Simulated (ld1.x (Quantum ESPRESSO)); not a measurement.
# A TM potential for Sc, from input to tests

Do these settings give a usable potential? It is generated, then checked for transferability, scattering, ghosts and hardness.

The numbers are computed with ld1.x (Quantum ESPRESSO) 7.5 (LDA (PZ), scalar-relativistic, spin-unpolarised reference atom).

**1. The atom and the settings**

The settings as typed:

* element: scandium (Sc, Z = 21)
* type: norm-conserving Troullier–Martins (Kleinman–Bylander form)
* frozen core: [Ne] 3s2
* valence charge: 9
* reference configuration: 3p6 3d1 4s1.75 4p0.25
* partial waves: 4s (bound): rc 2.65 bohr; 3p (bound): rc 1.45 bohr; 4f channel at 0.05 Ry: rc 2.70 bohr; 3d (bound): rc 1.70 bohr
* occupied shells without a wave: 4p
* local potential: the d channel
* core correction: Bessel-smoothed model core inside 1.40 bohr

**2. Generation**

The input, Sc.in:

```
 &input
   title='Sc', zed=21., rel=1, dft='PZ', iswitch=3,
   config='[Ar] 3d1 4s1.75 4p0.25 4f-2',
   nld=4, rlderiv=2.95, eminld=-4.0, emaxld=5.0, deld=0.02
 /
 &inputp
   pseudotype=2, tm=.true., lloc=2,
   nlcc=.true., new_core_ps=.true., rcore=1.40,
   file_pseudopw='Sc.UPF', file_wfcaegen='ae.wfc', file_wfcncgen='nc.wfc', file_beta='beta', file_chi='chi'
 /
4
4S  1  0   1.75   0.00  2.65  2.65  0.0
3P  2  1   6.00   0.00  1.45  1.45  0.0
4F  4  3  -2.00   0.05  2.70  2.70  0.0
3D  3  2   1.00   0.00  1.70  1.70  0.0
 &test
   configts(1)='3p6 3d1 4s1.75 4p0.25'
 /
```

The run is started by

```sh
$ ld1.x < Sc.in > Sc.out
```

The output, Sc.out (without the banner and most projector matrices):

```text
     Program LD1 v.7.5
     --------------------------- All-electron run ----------------------------

     Sc
     scalar relativistic calculation

     atomic number is 21.00
     dft =PZ   lsd =0 sic =0 latt =0  beta=0.20 tr2=1.0E-14
     Exchange-correlation= PZ
                           (   1   1   0   0   0   0   0)
     mesh =1173 r(mesh) = 100.03074 a.u. xmin = -7.00 dx = 0.01250
     1 Ry =  13.60569312 eV, c = 137.03599908

     n l     nl                  e(Ry)          e(Ha)          e(eV)
     1 0     1S 1( 2.00)      -322.3291      -161.1645     -4385.5105
     2 0     2S 1( 2.00)       -34.7864       -17.3932      -473.2927
     2 1     2P 1( 6.00)       -28.5443       -14.2722      -388.3652
     3 0     3S 1( 2.00)        -4.0454        -2.0227       -55.0409
     3 1     3P 1( 6.00)        -2.4911        -1.2456       -33.8935
     3 2     3D 1( 1.00)        -0.2736        -0.1368        -3.7222
     4 0     4S 1( 1.75)        -0.3300        -0.1650        -4.4894
     4 1     4P 1( 0.25)        -0.1238        -0.0619        -1.6842

     final scf error:  2.4E-15 reached in  33 iterations

     Etot =   -1524.582958 Ry,    -762.291479 Ha,  -20743.007861 eV

     Ekin =    1535.252642 Ry,     767.626321 Ha,   20888.176320 eV
     Encl =   -3624.798187 Ry,   -1812.399093 Ha,  -49317.891763 eV
     Eh   =     639.122915 Ry,     319.561458 Ha,    8695.710255 eV
     Exc  =     -74.160329 Ry,     -37.080164 Ha,   -1009.002672 eV

     normalization and overlap integrals

     s(1S/1S) =  1.000000  <r> =   0.0732  <r2> =    0.0072  r(max) =   0.0476
     s(2S/2S) =  1.000000  <r> =   0.3446  <r2> =    0.1405  r(max) =   0.2845
     s(2P/2P) =  1.000000  <r> =   0.3082  <r2> =    0.1174  r(max) =   0.2329
     s(3S/3S) =  1.000000  <r> =   1.0770  <r2> =    1.3403  r(max) =   0.9213
     s(3P/3P) =  1.000000  <r> =   1.1705  <r2> =    1.6184  r(max) =   0.9685
     s(3D/3D) =  1.000000  <r> =   1.8371  <r2> =    4.6128  r(max) =   1.0974
     s(4S/4S) =  1.000000  <r> =   3.6654  <r2> =   15.4729  r(max) =   3.0587
     s(4P/4P) =  1.000000  <r> =   4.9655  <r2> =   28.8392  r(max) =   4.0268

     ------------------------ End of All-electron run ------------------------

     --------------------- Generating NC pseudopotential ---------------------

      Generating local pot.: lloc=2, matching radius rcloc =   1.7000

      Computing core charge for nlcc:

       r > 1.41 : true rho core
      Core charge pseudized with two Bessel functions
      Integrated core pseudo-charge :   2.98

      Wfc   4S  rcut= 2.666  Using Troullier-Martins method

      Wfc   3P  rcut= 1.463  Using Troullier-Martins method

      Wfc   4F  rcut= 2.733  Using Troullier-Martins method

     ------------------- End of pseudopotential generation -------------------

     [... the all-electron block is printed once more ...]


     Computing logarithmic derivative in   2.96461
     Computing logarithmic derivative in   2.96461
     Computing the partial wave expansion
     R is outside the sphere for l=    0 j= 0.00
     R is outside the sphere for l=    1 j= 0.00
       no projector for channel:   2
     R is outside the sphere for l=    3 j= 0.00

     ---------------------- Testing the pseudopotential ----------------------

     Sc
     scalar relativistic calculation

     atomic number is 21.00   valence charge is  9.00
     dft =PZ   lsd =0 sic =0 latt =0  beta=0.20 tr2=1.0E-14
     mesh =1173 r(mesh) = 100.03074 xmin = -7.00 dx = 0.01250

     n l     nl             e AE (Ry)        e PS (Ry)    De AE-PS (Ry)
     2 1     3P   1( 6.00)       -2.49113       -2.49114        0.00001
     3 2     3D   1( 1.00)       -0.27358       -0.27358       -0.00000
     1 0     4S   1( 1.75)       -0.32997       -0.32997        0.00000
     3 1     4P   1( 0.25)       -0.12379       -0.12188       -0.00190

     eps = 6.5E-15  iter = 20

     Etot =   -1524.582958 Ry,    -762.291479 Ha,  -20743.007861 eV
     Etotps =   -61.778749 Ry,     -30.889375 Ha,    -840.542703 eV

     Ekin =      30.546254 Ry,      15.273127 Ha,     415.602956 eV
     Encl =    -138.297118 Ry,     -69.148559 Ha,   -1881.628151 eV
     Ehrt =      44.839763 Ry,      22.419882 Ha,     610.076056 eV
     Ecxc =     -13.098085 Ry,      -6.549043 Ha,    -178.208528 eV
     (Ecc =      -2.830845 Ry,      -1.415423 Ha,     -38.515609 eV)
     Epseu=      14.230437 Ry,       7.115219 Ha,     193.614964 eV

     ---------------------- End of pseudopotential test ----------------------
```

It took 2.3 s on 1 thread, shared host. (Generation and the later configuration tests together.)

Partial waves on a coarse radial grid (AE all-electron, PS pseudo):

| r (bohr) | 4s AE | 4s PS |
| --- | --- | --- |
| 0.135 | 0.0763 | 0.0125 |
| 0.270 | 0.1460 | 0.0253 |
| 0.405 | 0.0106 | 0.0391 |
| 0.540 | -0.1434 | 0.0541 |
| 0.675 | -0.2379 | 0.0710 |
| 0.810 | -0.2623 | 0.0902 |
| 0.945 | -0.2313 | 0.1123 |
| 1.080 | -0.1644 | 0.1378 |
| 1.215 | -0.0781 | 0.1671 |
| 1.350 | 0.0154 | 0.2005 |
| 1.485 | 0.1081 | 0.2380 |
| 1.620 | 0.1950 | 0.2791 |
| 1.755 | 0.2735 | 0.3228 |
| 1.890 | 0.3421 | 0.3678 |
| 2.025 | 0.4007 | 0.4120 |
| 2.160 | 0.4494 | 0.4534 |
| 2.295 | 0.4889 | 0.4899 |
| 2.430 | 0.5198 | 0.5200 |
| 2.565 | 0.5432 | 0.5432 |
| 2.700 | 0.5596 | 0.5596 |
| 2.835 | 0.5700 | 0.5700 |
| 2.970 | 0.5751 | 0.5751 |
| 3.105 | 0.5756 | 0.5756 |
| 3.240 | 0.5722 | 0.5722 |
| 3.375 | 0.5654 | 0.5654 |
| 3.510 | 0.5558 | 0.5558 |

**3. Testing the new file in other configurations**

The input, Sc.test.in:

```
 &input
   title='Sc', zed=21., rel=1, dft='PZ', iswitch=2,
   config='[Ar] 3d1 4s1.75 4p0.25 4f-2'
 /
 &test
   file_pseudo='Sc.UPF', nconf=10,
   configts(1)='3p6 3d1 4s1.75 4p0.25',
   configts(2)='3p6 3d1 4s2 4p0',
   configts(3)='3p6 3d1 4s1 4p0',
   configts(4)='3p6 3d1 4s0 4p0',
   configts(5)='3p5 3d1 4s2 4p0',
   configts(6)='3p6 3d2 4s0 4p0',
   configts(7)='3p6 3d1.5 4s1.5 4p0',
   configts(8)='3p6 3d2 4s1 4p0',
   configts(9)='3p6 3d1 4s1.75 4p0.25', lsdts(9)=1,
   configts(10)='3p6 3d1 4s2 4p0', lsdts(10)=1
 /
```

The run is started by

```sh
$ ld1.x < Sc.test.in > Sc.test.out
```

Sc.test.out, the pseudopotential blocks, each with the warnings that came before it:

```text
     ---------------------- Testing the pseudopotential ----------------------

     Sc
     scalar relativistic calculation

     atomic number is 21.00   valence charge is  9.00
     dft =PZ   lsd =0 sic =0 latt =0  beta=0.20 tr2=1.0E-14
     mesh =1173 r(mesh) = 100.03074 xmin = -7.00 dx = 0.01250

     n l     nl             e AE (Ry)        e PS (Ry)    De AE-PS (Ry)
     2 1     3P   1( 6.00)       -2.49113       -2.49114        0.00001
     3 2     3D   1( 1.00)       -0.27358       -0.27358       -0.00000
     1 0     4S   1( 1.75)       -0.32997       -0.32997        0.00000
     3 1     4P   1( 0.25)       -0.12379       -0.12188       -0.00190

     eps = 7.7E-15  iter = 20

     Etot =   -1524.582958 Ry,    -762.291479 Ha,  -20743.007861 eV
     Etotps =   -61.778749 Ry,     -30.889375 Ha,    -840.542704 eV

     Ekin =      30.546254 Ry,      15.273127 Ha,     415.602955 eV
     Encl =    -138.297118 Ry,     -69.148559 Ha,   -1881.628152 eV
     Ehrt =      44.839763 Ry,      22.419882 Ha,     610.076056 eV
     Ecxc =     -13.098085 Ry,      -6.549043 Ha,    -178.208528 eV
     (Ecc =      -2.830845 Ry,      -1.415423 Ha,     -38.515609 eV)
     Epseu=      14.230437 Ry,       7.115219 Ha,     193.614964 eV

     ---------------------- End of pseudopotential test ----------------------

     ---------------------- Testing the pseudopotential ----------------------

     Sc
     [...]
     n l     nl             e AE (Ry)        e PS (Ry)    De AE-PS (Ry)
     2 1     3P   1( 6.00)       -2.46669       -2.46837        0.00169
     3 2     3D   1( 1.00)       -0.25173       -0.25257        0.00084
     1 0     4S   1( 2.00)       -0.31591       -0.31592        0.00000
     3 1     4P   1( 0.00)       -0.11197       -0.11082       -0.00116

     eps = 8.3E-15  iter = 21

     Etot =   -1524.634206 Ry,    -762.317103 Ha,  -20743.705129 eV
     Etotps =   -61.830392 Ry,     -30.915196 Ha,    -841.245335 eV
     dEtot_ae =      -0.051248 Ry
     dEtot_ps =      -0.051642 Ry,   Delta E=       0.000394 Ry

     [...]
     ---------------------- End of pseudopotential test ----------------------

     ---------------------- Testing the pseudopotential ----------------------

     Sc
     [...]
     n l     nl             e AE (Ry)        e PS (Ry)    De AE-PS (Ry)
     2 1     3P   1( 6.00)       -2.98653       -2.98336       -0.00316
     3 2     3D   1( 1.00)       -0.75178       -0.75089       -0.00089
     1 0     4S   1( 1.00)       -0.73201       -0.73684        0.00483
     3 1     4P   1( 0.00)       -0.47594       -0.47963        0.00368

     eps = 8.4E-15  iter = 19

     Etot =   -1524.114782 Ry,    -762.057391 Ha,  -20736.638005 eV
     Etotps =   -61.308709 Ry,     -30.654354 Ha,    -834.147480 eV
     dEtot_ae =       0.468176 Ry
     dEtot_ps =       0.470040 Ry,   Delta E=      -0.001865 Ry

     [...]
     ---------------------- End of pseudopotential test ----------------------

     ---------------------- Testing the pseudopotential ----------------------

     Sc
     [...]
     n l     nl             e AE (Ry)        e PS (Ry)    De AE-PS (Ry)
     2 1     3P   1( 6.00)       -3.59895       -3.58957       -0.00939  !
     3 2     3D   1( 1.00)       -1.33233       -1.33025       -0.00208
     1 0     4S   1( 0.00)       -1.16448       -1.19180        0.02732  !
     3 1     4P   1( 0.00)       -0.85389       -0.88489        0.03100  !

     eps = 1.8E-15  iter = 10

     Etot =   -1523.162165 Ry,    -761.581083 Ha,  -20723.676996 eV
     Etotps =   -60.344631 Ry,     -30.172316 Ha,    -821.030533 eV
     dEtot_ae =       1.420792 Ry
     dEtot_ps =       1.434118 Ry,   Delta E=      -0.013326 Ry

     [...]
     ---------------------- End of pseudopotential test ----------------------

     BEWARE! Errors in PS-KS equations
     Warning: n=1, l=0 expected 0 nodes, found 1
     Warning: n=2, l=1 expected 0 nodes, found 1
     Warning: n=3, l=2 expected 0 nodes, found 1
     ---------------------- Testing the pseudopotential ----------------------

     Sc
     [...]
     n l     nl             e AE (Ry)        e PS (Ry)    De AE-PS (Ry)
     2 1     3P   1( 5.00)       -3.47192       -6.14611        2.67419  !
     3 2     3D   1( 1.00)       -1.14201       -1.19362        0.05161  !
     1 0     4S   1( 2.00)       -0.85924       -0.99403        0.13478  !
     3 1     4P   1( 0.00)       -0.56510       -0.73464        0.16953  !

     eps = 8.9E-15  iter = 65

     Etot =   -1521.683684 Ry,    -760.841842 Ha,  -20703.561229 eV
     Etotps =   -56.247638 Ry,     -28.123819 Ha,    -765.288100 eV
     dEtot_ae =       2.899274 Ry
     dEtot_ps =       5.531111 Ry,   Delta E=      -2.631837 Ry

     [...]
     ---------------------- End of pseudopotential test ----------------------

     ---------------------- Testing the pseudopotential ----------------------

     Sc
     [...]
     n l     nl             e AE (Ry)        e PS (Ry)    De AE-PS (Ry)
     2 1     3P   1( 6.00)       -2.69487       -2.68839       -0.00648  !
     3 2     3D   1( 2.00)       -0.52760       -0.53122        0.00363
     1 0     4S   1( 0.00)       -0.63116       -0.64985        0.01869  !
     3 1     4P   1( 0.00)       -0.39886       -0.41538        0.01652  !

     eps = 3.9E-15  iter = 11

     Etot =   -1524.066829 Ry,    -762.033414 Ha,  -20735.985571 eV
     Etotps =   -61.249844 Ry,     -30.624922 Ha,    -833.346575 eV
     dEtot_ae =       0.516129 Ry
     dEtot_ps =       0.528906 Ry,   Delta E=      -0.012777 Ry

     [...]
     ---------------------- End of pseudopotential test ----------------------

     ---------------------- Testing the pseudopotential ----------------------

     Sc
     [...]
     n l     nl             e AE (Ry)        e PS (Ry)    De AE-PS (Ry)
     2 1     3P   1( 6.00)       -2.34569       -2.34145       -0.00423
     3 2     3D   1( 1.50)       -0.16554       -0.16420       -0.00134
     1 0     4S   1( 1.50)       -0.28843       -0.29042        0.00199
     3 1     4P   1( 0.00)       -0.09840       -0.09771       -0.00069

     eps = 7.0E-15  iter = 16

     Etot =   -1524.586501 Ry,    -762.293251 Ha,  -20743.056075 eV
     Etotps =   -61.781910 Ry,     -30.890955 Ha,    -840.585712 eV
     dEtot_ae =      -0.003544 Ry
     dEtot_ps =      -0.003161 Ry,   Delta E=      -0.000383 Ry

     [...]
     ---------------------- End of pseudopotential test ----------------------

     ---------------------- Testing the pseudopotential ----------------------

     Sc
     [...]
     n l     nl             e AE (Ry)        e PS (Ry)    De AE-PS (Ry)
     2 1     3P   1( 6.00)       -2.26190       -2.25487       -0.00703  !
     3 2     3D   1( 2.00)       -0.11073       -0.10947       -0.00126
     1 0     4S   1( 1.00)       -0.27074       -0.27491        0.00417
     3 1     4P   1( 0.00)       -0.09131       -0.09122       -0.00009

     eps = 3.9E-15  iter = 13

     Etot =   -1524.515016 Ry,    -762.257508 Ha,  -20742.083469 eV
     Etotps =   -61.708135 Ry,     -30.854067 Ha,    -839.581943 eV
     dEtot_ae =       0.067942 Ry
     dEtot_ps =       0.070615 Ry,   Delta E=      -0.002673 Ry

     [...]
     ---------------------- End of pseudopotential test ----------------------

     ---------------------- Testing the pseudopotential ----------------------

     Sc
     [...]
     n l     nl             e AE (Ry)        e PS (Ry)    De AE-PS (Ry)
     2 1     3P   1( 3.00)       -2.51239       -2.51369        0.00130
     3 2     3D   1( 1.00)       -0.29446       -0.29505        0.00059
     1 0     4S   1( 1.00)       -0.34492       -0.34447       -0.00045
     3 1     4P   1( 0.25)       -0.13353       -0.13110       -0.00243
     2 1     3P   2( 3.00)       -2.45804       -2.45552       -0.00253
     3 2     3D   2( 0.00)       -0.24221       -0.24092       -0.00128
     1 0     4S   2( 0.75)       -0.30847       -0.30917        0.00070
     3 1     4P   2( 0.00)       -0.10963       -0.10864       -0.00099

     eps = 8.9E-15  iter = 23

     Etot =   -1524.599745 Ry,    -762.299873 Ha,  -20743.236268 eV
     Etotps =   -61.795857 Ry,     -30.897928 Ha,    -840.775464 eV
     dEtot_ae =      -0.016788 Ry
     dEtot_ps =      -0.017108 Ry,   Delta E=       0.000320 Ry

     [...]
     ---------------------- End of pseudopotential test ----------------------

     ---------------------- Testing the pseudopotential ----------------------

     Sc
     [...]
     n l     nl             e AE (Ry)        e PS (Ry)    De AE-PS (Ry)
     2 1     3P   1( 3.00)       -2.48749       -2.49053        0.00304
     3 2     3D   1( 1.00)       -0.27019       -0.27165        0.00146
     1 0     4S   1( 1.00)       -0.32412       -0.32391       -0.00021
     3 1     4P   1( 0.00)       -0.11604       -0.11460       -0.00144
     2 1     3P   2( 3.00)       -2.43587       -2.43473       -0.00114
     3 2     3D   2( 0.00)       -0.22586       -0.22522       -0.00065
     1 0     4S   2( 1.00)       -0.30541       -0.30561        0.00020
     3 1     4P   2( 0.00)       -0.10696       -0.10602       -0.00094

     eps = 6.0E-15  iter = 23

     Etot =   -1524.645300 Ry,    -762.322650 Ha,  -20743.856069 eV
     Etotps =   -61.842017 Ry,     -30.921009 Ha,    -841.403508 eV
     dEtot_ae =      -0.062342 Ry
     dEtot_ps =      -0.063268 Ry,   Delta E=       0.000926 Ry

     [...]
     ---------------------- End of pseudopotential test ----------------------
```

1 test gave no usable energy difference (3p5 3d1 4s2 4p0).

The tests as a table, with energies relative to 3p6 3d1 4s1.75 4p0.25. Spin-polarised rows fill open shells by Hund's rule and count from the unpolarised reference.

```tsv
valence configuration	charge	ΔE all-electron (eV)	error AE − PS (meV)
3p6 3d1 4s2 4p0	0	-0.697	+5.4
3p6 3d1 4s1 4p0	+1	6.370	-25
3p6 3d1 4s0 4p0	+2	19.331	-181
3p6 3d2 4s0 4p0	+1	7.022	-174
3p6 3d1.5 4s1.5 4p0	0	-0.048	-5.2
3p6 3d2 4s1 4p0	0	0.924	-36
3p6 3d1 4s1.75 4p0.25 (spin-polarised)	0	-0.228	+4.4
3p6 3d1 4s2 4p0 (spin-polarised)	0	-0.848	+13
```

**4. Does it scatter like the atom?**

Taken from the files of the generation run. The phase is arctan(r·u′/u) with u = r·R, unwrapped, with energies in Ry. A pole is an energy at which the radial function vanishes at the test radius. The pseudo phase is shifted by a multiple of π to meet the all-electron one at the reference energy. Levels narrower than the energy grid can be missing from the poles. The last column is the largest difference on the grid between −1 and +1 Ry.

| channel | radius (bohr) | reference (Ry) | poles AE | poles PS | window around the reference with phases within 0.05 rad (Ry) | largest difference near zero (rad) |
| --- | --- | --- | --- | --- | --- | --- |
| s | 2.96 | -0.33 | 1.54 | 1.08, 3.23 | -4.0 to 0.8 | 0.050 |
| p | 2.96 | -2.49 | -2.46, 2.32 | -2.46, 2.38 | below 0.2 | 0.058 |
| d | 2.96 | -0.27 | -0.05, 3.54 | -0.05, 3.78 | below 1.1 | 0.016 |
| f | 2.96 | 0.05 | 3.40 | 3.42 | below 4.9 | 0.000 |

Phases (rad) along the scan:

| E (Ry) | p AE | p PS | s AE | s PS |
| --- | --- | --- | --- | --- |
| -4.00 | 1.386 | 1.386 | 1.464 | 1.382 |
| -3.52 | 1.368 | 1.368 | 1.377 | 1.366 |
| -3.04 | 1.338 | 1.338 | 1.353 | 1.345 |
| -2.56 | 0.955 | 0.955 | 1.324 | 1.318 |
| -2.08 | -1.786 | -1.785 | 1.284 | 1.277 |
| -1.60 | -1.843 | -1.842 | 1.219 | 1.212 |
| -1.12 | -1.911 | -1.910 | 1.094 | 1.087 |
| -0.64 | -2.030 | -2.026 | 0.758 | 0.754 |
| -0.16 | -2.319 | -2.304 | -0.381 | -0.386 |
| 0.32 | -3.276 | -3.219 | -1.192 | -1.219 |
| 0.80 | -4.222 | -4.194 | -1.426 | -1.475 |
| 1.28 | -4.509 | -4.495 | -1.531 | -1.641 |
| 1.76 | -4.631 | -4.621 | -1.599 | -2.152 |
| 2.24 | -4.703 | -4.695 | -1.654 | -4.449 |
| 2.72 | -4.758 | -4.750 | -1.712 | -4.638 |
| 3.20 | -4.809 | -4.800 | -1.787 | -4.709 |
| 3.68 | -4.868 | -4.857 | -1.916 | -4.758 |
| 4.16 | -4.955 | -4.938 | -2.246 | -4.802 |
| 4.64 | -5.129 | -5.097 | -3.392 | -4.852 |

**5. Plane-wave convergence, by spherical Bessel functions**

This step uses the generator's waves and projectors in a separate script. Basis: spherical Bessel functions vanishing at 20 bohr, q² up to the cutoff; potential fixed at the reference.

All-electron valence levels (Ry): 4s -0.3300, 3p -2.4911, 4p -0.1238, 3d -0.2736. The lowest levels of each channel (Ry) by cutoff; the last column sums, over occupied levels, occupation times the distance from the level at 400 Ry. A positive value at high cutoff is not a bound level.

| cutoff (Ry) | s #1 | s #2 | p #1 | p #2 | f #1 | d #1 | Σ f·Δε (mRy) |
| --- | --- | --- | --- | --- | --- | --- | --- |
| 8 | -5.1578 | -0.3284 | -1.6225 | -0.0756 | 0.0941 | 0.0115 | 5511.5 |
| 12 | -7.6917 | -0.3297 | -2.0733 | -0.0989 | 0.0941 | 0.0042 | 2791.0 |
| 21 | -9.8670 | -0.3299 | -2.4330 | -0.1179 | 0.0941 | -0.0312 | 592.4 |
| 30 | -10.4658 | -0.3300 | -2.4867 | -0.1212 | 0.0941 | -0.1046 | 195.6 |
| 40 | -10.7253 | -0.3300 | -2.4907 | -0.1217 | 0.0941 | -0.2111 | 65.2 |
| 50 | -10.7670 | -0.3300 | -2.4908 | -0.1218 | 0.0941 | -0.2579 | 18.0 |
| 55 | -10.7695 | -0.3300 | -2.4909 | -0.1219 | 0.0941 | -0.2659 | 9.4 |
| 70 | -10.7702 | -0.3300 | -2.4911 | -0.1219 | 0.0941 | -0.2732 | 0.8 |
| 90 | -10.7715 | -0.3300 | -2.4911 | -0.1219 | 0.0941 | -0.2735 | 0.1 |
| 400 | -10.7723 | -0.3300 | -2.4911 | -0.1219 | 0.0941 | -0.2736 | 0.0 |

The sum stays within 10 mRy from 55 Ry and within 1 mRy from 70 Ry. The sum leaves out empty levels, which can need more. Ghost test: ghost state, bound below the all-electron valence or empty levels of the same l: s at -146.6 eV.

**6. Outcome**

| quantity | value |
| --- | --- |
| cutoffs for 10 and 1 mRy, occupied levels | 55 Ry and 70 Ry |
| bound ghosts | s at -146.57 eV |
| largest miss of a reference level | 26 meV (4p) |
| largest test error (AE − PS), unpolarised tests | -181 meV, for 3p6 3d1 4s0 4p0 (1 test unsolved) |
| largest phase difference near zero energy, channels read | 0.058 rad |

What this shows: It has a bound ghost (s), a state that the atom doesn't have, and that rules the file out. By total energies transferability is poor: the largest error is 181 meV on 19.3 eV, for 3p6 3d1 4s0 4p0. Of the tests 1 gave no usable energy difference, which is a warning in itself. The potential is of middling hardness: the looser tolerance needs 55 Ry. The slowest occupied level is 3d: taken alone it needs 70 Ry to come within 1 mRy, against 35 Ry for 3p. 
